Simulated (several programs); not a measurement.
## What each method gives for AlGaAs2 (ordering on zincblende)

AlGaAs2, ordered on the zincblende lattice (R3m) with 4 atoms a cell, relaxed with r2SCAN in the unnamed code, was computed with several methods. The symmetry is R3m (No. 160, trigonal); a = 4.013 Å, c = 19.637 Å in the conventional setting, 22.83 Å³ an atom. Around Al lie 4 As at 2.45–2.46 Å; around Ga lie 4 As at 2.46 Å; around As lie 3 Al at 2.45 Å and 1 Ga at 2.46 Å; around As lie 1 Al at 2.46 Å and 3 Ga at 2.46 Å. Simulation only: spin-unpolarised, and no claim that this is the phase found in nature.

```yaml
crystal:
  lattice:
    - [2.00669, 1.15856, 6.54570]
    - [-2.00669, 1.15856, 6.54570]
    - [0.00000, -2.31713, 6.54570]
  atoms:
    - { symbol: Al, position: [0.00033, 0.00033, 0.00033] }
    - { symbol: Ga, position: [0.49983, 0.49983, 0.49983] }
    - { symbol: As, position: [0.37473, 0.37473, 0.37473] }
    - { symbol: As, position: [0.87512, 0.87512, 0.87512] }
```

Gaps and times are for a single point on this cell; volume and bulk modulus come from each method's own relaxation or energy curve at fixed shape, which is too stiff where a cell has free coordinates or axes. Times are rough, from shared hosts (Arm Neoverse V1). A double dagger marks a value from a curve with shape and coordinates held. A star marks a curve whose lowest point is an end point. PM7 (MOPAC), GFN1-xTB (tblite), GFN2-xTB (tblite) treat a cluster of cells at its zone centre, which samples few k points: where these miss a band edge, the gap comes out too large for that reason alone. Gaps from k meshes are read at a limited set of points (mesh, symmetry points, PBE's band edges), so each method's own least gap may be somewhat smaller. xTB and the PM methods were fitted mostly to molecules, and can miss a solid's gap by electronvolts. Minimal bases can be far off for gaps. GLLB-SC's gap includes the derivative discontinuity. G0W0 is at finite bands, cutoff and mesh. d marks a direct gap, i an indirect one (no mark: not told apart), a dash a value that wasn't computed or didn't pass its checks.

```json
{"method": "light PBE (260 eV and a coarse mesh)", "kind": "light plane-wave", "gap (eV)": "0.84 d", "own volume (Å³/atom)": "–", "bulk modulus (GPa)": "–", "atoms computed": "4", "processor time": "2.8 s"}
{"method": "GFN1-xTB (tblite)", "kind": "tight binding", "gap (eV)": "0.40", "own volume (Å³/atom)": "–", "bulk modulus (GPa)": "–", "atoms computed": "cluster", "processor time": "–"}
{"method": "PBE/single zeta (GPAW)", "kind": "small basis", "gap (eV)": "0.89 d", "own volume (Å³/atom)": "–", "bulk modulus (GPa)": "–", "atoms computed": "4", "processor time": "–"}
{"method": "GFN2-xTB (tblite)", "kind": "tight binding", "gap (eV)": "2.29", "own volume (Å³/atom)": "25.15*‡", "bulk modulus (GPa)": "45*‡", "atoms computed": "cluster", "processor time": "–"}
{"method": "PBE", "kind": "semilocal", "gap (eV)": "0.88 d", "own volume (Å³/atom)": "23.61", "bulk modulus (GPa)": "64‡", "atoms computed": "4", "processor time": "–"}
{"method": "PBE/SZV (CP2K)", "kind": "small basis", "gap (eV)": "1.27 d", "own volume (Å³/atom)": "24.57‡", "bulk modulus (GPa)": "72‡", "atoms computed": "4", "processor time": "–"}
{"method": "r2SCAN", "kind": "semilocal", "gap (eV)": "1.34 d", "own volume (Å³/atom)": "22.83", "bulk modulus (GPa)": "74‡", "atoms computed": "4", "processor time": "–"}
{"method": "PBE/DZVP (CP2K)", "kind": "small basis", "gap (eV)": "0.89 d", "own volume (Å³/atom)": "23.89‡", "bulk modulus (GPa)": "68‡", "atoms computed": "4", "processor time": "–"}
{"method": "PM7 (MOPAC)", "kind": "semi-empirical", "gap (eV)": "5.15", "own volume (Å³/atom)": "–", "bulk modulus (GPa)": "–", "atoms computed": "cluster", "processor time": "–"}
{"method": "GLLB-SC (GPAW)", "kind": "model potential", "gap (eV)": "1.55", "own volume (Å³/atom)": "–", "bulk modulus (GPa)": "–", "atoms computed": "4", "processor time": "–"}
{"method": "G0W0@r2SCAN (140 eV screening cutoff)", "kind": "many-body", "gap (eV)": "1.92", "own volume (Å³/atom)": "–", "bulk modulus (GPa)": "–", "atoms computed": "4", "processor time": "–"}
```

Against r2SCAN (1.34 eV) and with closed or daggered gaps left aside, the nearest gap at the points sampled is that of PBE/SZV (CP2K) (-0.07 eV) and the farthest that of PM7 (MOPAC) (+3.81 eV). r2SCAN is only a yardstick of convenience: semilocal gaps usually lie below measured ones, which GLLB-SC and hybrids aim to mend.

Volumes against r2SCAN's: PBE +3.4 %.

The runs are scalar-relativistic, without spin-orbit coupling.
